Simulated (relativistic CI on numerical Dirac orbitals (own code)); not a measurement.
**Ds: one ion under different settings**

Aim: see what numerical and physical settings do to the SCF, the total energy and the lowest levels of Ds.

Program: relativistic CI on numerical Dirac orbitals (own code) version 3. Level of theory: Dirac-Coulomb-Breit CI, KLI orbitals optimised for each configuration, model QED (radiative potential, 1s self-energy scaled to tabulated hydrogen-like ionisation energies), numerical settings as typed. These are calculated values, not measurements, unless marked.

## (1) The system

| Quantity | Value |
| --- | --- |
| ion | Ds (Ds I) |
| nuclear charge | 110 |
| electrons | 110 |
| isotope | A = 282 |

## (2) Usual settings

The run's settings:

```ini
atom Ds  Z=110  charge=0  electrons=110
nucleus A=282  rms_radius_fm=6.0522
hamiltonian dirac-coulomb  breit=on  qed=on  c_scale=1
orbitals kli  potential=per-configuration
slater_scale 1
correlation none
mixing on
grid step=0.0125 r_max=323.6
scf mixing=0.4 start=green max_iterations=150 tolerance=2e-08 node_fill=0.05
configurations
  [Rn] 5f14 6d9 7s
  [Rn] 5f14 6d8 7s2
  [Rn] 5f14 6d7 7s2 7p
end
```

Started as:

```
$ python run_levels.py task.json out
```

task.json lists these runs, among others, and the program works through them in turn.

Results of the run (chosen fields of its result record, rounded):

```text
{
  "status": "converged",
  "levels [i, E_cm, J2, conf, term, w_term, w_jj]": [
    [0, 0, 8, "6d8 7s2", "3F", 0.9373, 0.9563],
    [1, 4532.212, 4, "6d8 7s2", "1D", 0.5369, 0.8957],
    [2, 10598.578, 8, "6d7 7s2 7p", "5D*", 0.3974, 0.9141],
    [3, 13816.861, 10, "6d7 7s2 7p", "3G*", 0.3599, 0.8925],
    [4, 14531.317, 6, "6d8 7s2", "3F", 0.9998, 0.9998],
    [5, 18627.412, 0, "6d8 7s2", "3P", 0.7326, 0.8872],
    [6, 20875.039, 4, "6d8 7s2", "3P", 0.6103, 0.8877],
    [7, 21194.525, 2, "6d7 7s2 7p", "3P*", 0.3126, 0.9341],
    [8, 22379.227, 4, "6d7 7s2 7p", "3D*", 0.2548, 0.9031],
    [9, 23469.994, 4, "6d7 7s2 7p", "3D*", 0.3346, 0.8132],
    [10, 24491.767, 6, "6d9 7s", "3D", 0.9998, 0.9998],
    [11, 24821.148, 6, "6d7 7s2 7p", "3F*", 0.2533, 0.7231],
    [12, 25133.925, 2, "6d8 7s2", "3P", 0.9999, 0.9999],
    [13, 25196.622, 6, "6d7 7s2 7p", "5F*", 0.4127, 0.8604],
    "... 16 more rows left out ..."
  ],
  "total_energy [Ha]": -44909.031497,
  "n_levels_all": 123,
  "overlap": 3.0029e-11,
  "scf_iterations": [12, 12, 13],
  "orbital_energies [Ha]": {"1s": -6688.26, "2s": -1346.11, "2p1/2": -1310.62, "2p3/2": -951.997, "3s": -358.597, "3p1/2": -341.23, "3p3/2": -254.957, "3d3/2": -227.669, "3d5/2": -212.584, "4s": -101.275, "4p1/2": -92.8164, "4p3/2": -68.3988, "4d3/2": -55.2225, "4d5/2": -51.1942, "4f5/2": -33.9106, "4f7/2": -32.7363, "5s": -25.5491, "5p1/2": -21.8187, "5p3/2": -15.0117, "5d3/2": -9.57242, "5d5/2": -8.60006, "5f5/2": -2.26511, "5f7/2": -2.07165, "6s": -4.43697, "6p1/2": -3.1421, "6p3/2": -1.81082, "6d3/2": -0.414688, "6d5/2": -0.326567, "7s": -0.438615},
  "configurations [conf, odd, states, E_av_Ha, breit_Ha, qed_Ha]": [
    ["6d9 7s", 0, 20, -45036.21159, 74.13, 53.21],
    ["6d8 7s2", 0, 45, -45036.28721, 74.13, 53.21],
    ["6d7 7s2 7p", 1, 720, -45036.10215, 74.13, 53.21]
  ],
  "scf_steps of the first configuration [iteration, E_Ha, residual, outer_eigenvalue_Ha]": [
    [1, -45001.98676, 2.73, -0.7455],
    [2, -45031.31768, 1.25, -0.3793],
    [3, -45035.03372, 0.612, -0.4081],
    [4, -45036.18693, 0.0627, -0.4407],
    [5, -45036.20634, 0.0164, -0.4335],
    [6, -45036.2113, 0.00673, -0.439],
    [7, -45036.21158, 0.000833, -0.4389],
    [8, -45036.21163, 0.000394, -0.4387],
    [9, -45036.21159, 1.13e-05, -0.4386],
    [10, -45036.21159, 8.5e-07, -0.4386],
    [11, -45036.21159, 4.6e-07, -0.4386],
    [12, -45036.21159, 1.74e-08, -0.4386]
  ]
}
```


## (3) Breit term off

Settings: those of step 2 with these lines changed.

```diff
@@ -2,3 +2,3 @@
 nucleus A=282  rms_radius_fm=6.0522
-hamiltonian dirac-coulomb  breit=on  qed=on  c_scale=1
+hamiltonian dirac-coulomb  breit=off  qed=on  c_scale=1
 orbitals kli  potential=per-configuration
```

Results of the run:

```text
{
  "status": "converged",
  "levels [i, E_cm, J2, conf, term, w_term]": [
    [0, 0, 8, "6d8 7s2", "3F", 0.9356],
    [1, 4559.6769, 4, "6d8 7s2", "1D", 0.5356],
    [2, 9944.9999, 8, "6d7 7s2 7p", "5D*", 0.3948],
    [3, 13178.878, 10, "6d7 7s2 7p", "3G*", 0.361],
    [4, 14974.538, 6, "6d8 7s2", "3F", 0.9998],
    [5, 18700.453, 0, "6d8 7s2", "3P", 0.7259],
    [6, 20531.353, 2, "6d7 7s2 7p", "3P*", 0.3133],
    [7, 21310.474, 4, "6d8 7s2", "3P", 0.6101],
    "... 22 more rows left out ..."
  ],
  "total_energy [Ha]": -44983.161789,
  "n_levels_all": 123,
  "overlap": 3.0029e-11,
  "scf_iterations": [12, 12, 13],
  "orbital_energies [Ha]": {"1s": -6688.26, "2s": -1346.11, "2p1/2": -1310.62, "2p3/2": -951.997, "3s": -358.597, "3p1/2": -341.23, "3p3/2": -254.957, "3d3/2": -227.669, "3d5/2": -212.584, "4s": -101.275, "4p1/2": -92.8164, "4p3/2": -68.3988, "4d3/2": -55.2225, "4d5/2": -51.1942, "4f5/2": -33.9106, "4f7/2": -32.7363, "5s": -25.5491, "5p1/2": -21.8187, "5p3/2": -15.0117, "5d3/2": -9.57242, "5d5/2": -8.60006, "5f5/2": -2.26511, "5f7/2": -2.07165, "6s": -4.43697, "6p1/2": -3.1421, "6p3/2": -1.81082, "6d3/2": -0.414688, "6d5/2": -0.326567, "7s": -0.438615},
  "configurations [conf, odd, states, E_av_Ha, breit_Ha, qed_Ha]": [
    ["6d9 7s", 0, 20, -45036.21159, 0, 53.21],
    ["6d8 7s2", 0, 45, -45036.28721, 0, 53.21],
    ["6d7 7s2 7p", 1, 720, -45036.10215, 0, 53.21]
  ],
  "scf_steps of the first configuration [iteration, E_Ha, residual, outer_eigenvalue_Ha]": [
    [1, -45001.98676, 2.73, -0.7455],
    [2, -45031.31768, 1.25, -0.3793],
    [3, -45035.03372, 0.612, -0.4081],
    [4, -45036.18693, 0.0627, -0.4407],
    [5, -45036.20634, 0.0164, -0.4335],
    [6, -45036.2113, 0.00673, -0.439],
    [7, -45036.21158, 0.000833, -0.4389],
    [8, -45036.21163, 0.000394, -0.4387],
    [9, -45036.21159, 1.13e-05, -0.4386],
    [10, -45036.21159, 8.5e-07, -0.4386],
    [11, -45036.21159, 4.6e-07, -0.4386],
    [12, -45036.21159, 1.74e-08, -0.4386]
  ]
}
```

It took 0.78 s on 1 thread, shared host.

## (4) Slater scale 0.6

Settings: those of step 3 with these lines changed.

```diff
@@ -2,5 +2,5 @@
 nucleus A=282  rms_radius_fm=6.0522
-hamiltonian dirac-coulomb  breit=off  qed=on  c_scale=1
+hamiltonian dirac-coulomb  breit=on  qed=on  c_scale=1
 orbitals kli  potential=per-configuration
-slater_scale 1
+slater_scale 0.6
 correlation none
```

Results of the run:

```text
{
  "status": "converged",
  "levels [i, E_cm, J2, conf, term, w_term]": [
    [0, 0, 8, "6d8 7s2", "3F", 0.9071],
    [1, 3114.3413, 4, "6d8 7s2", "1D", 0.5163],
    [2, 11920.73, 0, "6d8 7s2", "3P", 0.6229],
    [3, 14601.492, 6, "6d8 7s2", "3F", 0.9999],
    [4, 17104.339, 8, "6d7 7s2 7p", "5D*", 0.3557],
    [5, 18429.454, 4, "6d8 7s2", "3P", 0.5717],
    [6, 19125.908, 10, "6d7 7s2 7p", "3G*", 0.3673],
    [7, 20965.583, 2, "6d8 7s2", "3P", 1],
    "... 22 more rows left out ..."
  ],
  "total_energy [Ha]": -44909.019914,
  "n_levels_all": 123,
  "overlap": 3.0029e-11,
  "scf_iterations": [12, 12, 13],
  "orbital_energies [Ha]": {"1s": -6688.26, "2s": -1346.11, "2p1/2": -1310.62, "2p3/2": -951.997, "3s": -358.597, "3p1/2": -341.23, "3p3/2": -254.957, "3d3/2": -227.669, "3d5/2": -212.584, "4s": -101.275, "4p1/2": -92.8164, "4p3/2": -68.3988, "4d3/2": -55.2225, "4d5/2": -51.1942, "4f5/2": -33.9106, "4f7/2": -32.7363, "5s": -25.5491, "5p1/2": -21.8187, "5p3/2": -15.0117, "5d3/2": -9.57242, "5d5/2": -8.60006, "5f5/2": -2.26511, "5f7/2": -2.07165, "6s": -4.43697, "6p1/2": -3.1421, "6p3/2": -1.81082, "6d3/2": -0.414688, "6d5/2": -0.326567, "7s": -0.438615},
  "configurations [conf, odd, states, E_av_Ha, breit_Ha, qed_Ha]": [
    ["6d9 7s", 0, 20, -45036.21159, 74.13, 53.21],
    ["6d8 7s2", 0, 45, -45036.28721, 74.13, 53.21],
    ["6d7 7s2 7p", 1, 720, -45036.10215, 74.13, 53.21]
  ],
  "scf_steps of the first configuration [iteration, E_Ha, residual, outer_eigenvalue_Ha]": [
    [1, -45001.98676, 2.73, -0.7455],
    [2, -45031.31768, 1.25, -0.3793],
    [3, -45035.03372, 0.612, -0.4081],
    [4, -45036.18693, 0.0627, -0.4407],
    [5, -45036.20634, 0.0164, -0.4335],
    [6, -45036.2113, 0.00673, -0.439],
    [7, -45036.21158, 0.000833, -0.4389],
    [8, -45036.21163, 0.000394, -0.4387],
    [9, -45036.21159, 1.13e-05, -0.4386],
    [10, -45036.21159, 8.5e-07, -0.4386],
    [11, -45036.21159, 4.6e-07, -0.4386],
    [12, -45036.21159, 1.74e-08, -0.4386]
  ]
}
```

Run time: 0.87 s. Hardware: 1 thread, shared host.

## (5) Potential mixing 0.1

The run's settings:

```ini
atom Ds  Z=110  charge=0  electrons=110
nucleus A=282  rms_radius_fm=6.0522
hamiltonian dirac-coulomb  breit=on  qed=on  c_scale=1
orbitals kli  potential=per-configuration
slater_scale 1
correlation none
mixing on
grid step=0.0125 r_max=323.6
scf mixing=0.1 start=green max_iterations=150 tolerance=2e-08 node_fill=0.05
configurations
  [Rn] 5f14 6d9 7s
  [Rn] 5f14 6d8 7s2
  [Rn] 5f14 6d7 7s2 7p
end
```

Results of the run:

```text
{
  "status": "converged",
  "levels [i, E_cm, J2, conf, term, w_term]": [
    [0, 0, 8, "6d8 7s2", "3F", 0.9373],
    [1, 4532.2122, 4, "6d8 7s2", "1D", 0.5369],
    [2, 10598.579, 8, "6d7 7s2 7p", "5D*", 0.3974],
    [3, 13816.862, 10, "6d7 7s2 7p", "3G*", 0.3599],
    [4, 14531.317, 6, "6d8 7s2", "3F", 0.9998],
    [5, 18627.412, 0, "6d8 7s2", "3P", 0.7326],
    [6, 20875.039, 4, "6d8 7s2", "3P", 0.6103],
    [7, 21194.525, 2, "6d7 7s2 7p", "3P*", 0.3126],
    "... 22 more rows left out ..."
  ],
  "total_energy [Ha]": -44909.031497,
  "n_levels_all": 123,
  "overlap": 3.00295e-11,
  "scf_iterations": [19, 21, 18],
  "orbital_energies [Ha]": {"1s": -6688.26, "2s": -1346.11, "2p1/2": -1310.62, "2p3/2": -951.997, "3s": -358.597, "3p1/2": -341.23, "3p3/2": -254.957, "3d3/2": -227.669, "3d5/2": -212.584, "4s": -101.275, "4p1/2": -92.8164, "4p3/2": -68.3988, "4d3/2": -55.2225, "4d5/2": -51.1942, "4f5/2": -33.9106, "4f7/2": -32.7363, "5s": -25.5491, "5p1/2": -21.8187, "5p3/2": -15.0117, "5d3/2": -9.57242, "5d5/2": -8.60006, "5f5/2": -2.26511, "5f7/2": -2.07165, "6s": -4.43697, "6p1/2": -3.1421, "6p3/2": -1.81082, "6d3/2": -0.414688, "6d5/2": -0.326567, "7s": -0.438615},
  "configurations [conf, odd, states, E_av_Ha, breit_Ha, qed_Ha]": [
    ["6d9 7s", 0, 20, -45036.21159, 74.13, 53.21],
    ["6d8 7s2", 0, 45, -45036.28721, 74.13, 53.21],
    ["6d7 7s2 7p", 1, 720, -45036.10215, 74.13, 53.21]
  ],
  "scf_steps of the first configuration [iteration, E_Ha, residual, outer_eigenvalue_Ha]": [
    [1, -45001.98676, 2.73, -0.7455],
    [2, -45012.41413, 2.36, -0.6362],
    [3, -45032.9248, 0.822, -0.3215],
    [4, -45032.52597, 0.878, -0.3094],
    [5, -45036.05911, 0.204, -0.4432],
    [6, -45036.15244, 0.0698, -0.4247],
    [7, -45036.19571, 0.0998, -0.4417],
    [8, -45036.19971, 0.0445, -0.4278],
    [9, -45036.20821, 0.016, -0.4331],
    [10, -45036.21121, 0.00229, -0.4368],
    [11, -45036.21143, 0.00141, -0.4373],
    [12, -45036.21146, 0.00114, -0.4379],
    [13, -45036.21158, 9.93e-05, -0.4385],
    [14, -45036.21159, 4.36e-05, -0.4386],
    [15, -45036.21159, 1.44e-05, -0.4386],
    [16, -45036.21159, 9.96e-07, -0.4386],
    [17, -45036.21159, 8.16e-07, -0.4386],
    [18, -45036.21159, 2.04e-08, -0.4386],
    [19, -45036.21159, 1.92e-08, -0.4386]
  ]
}
```

It took 1.1 s on 1 thread, shared host.

[end of part 1 of 2]
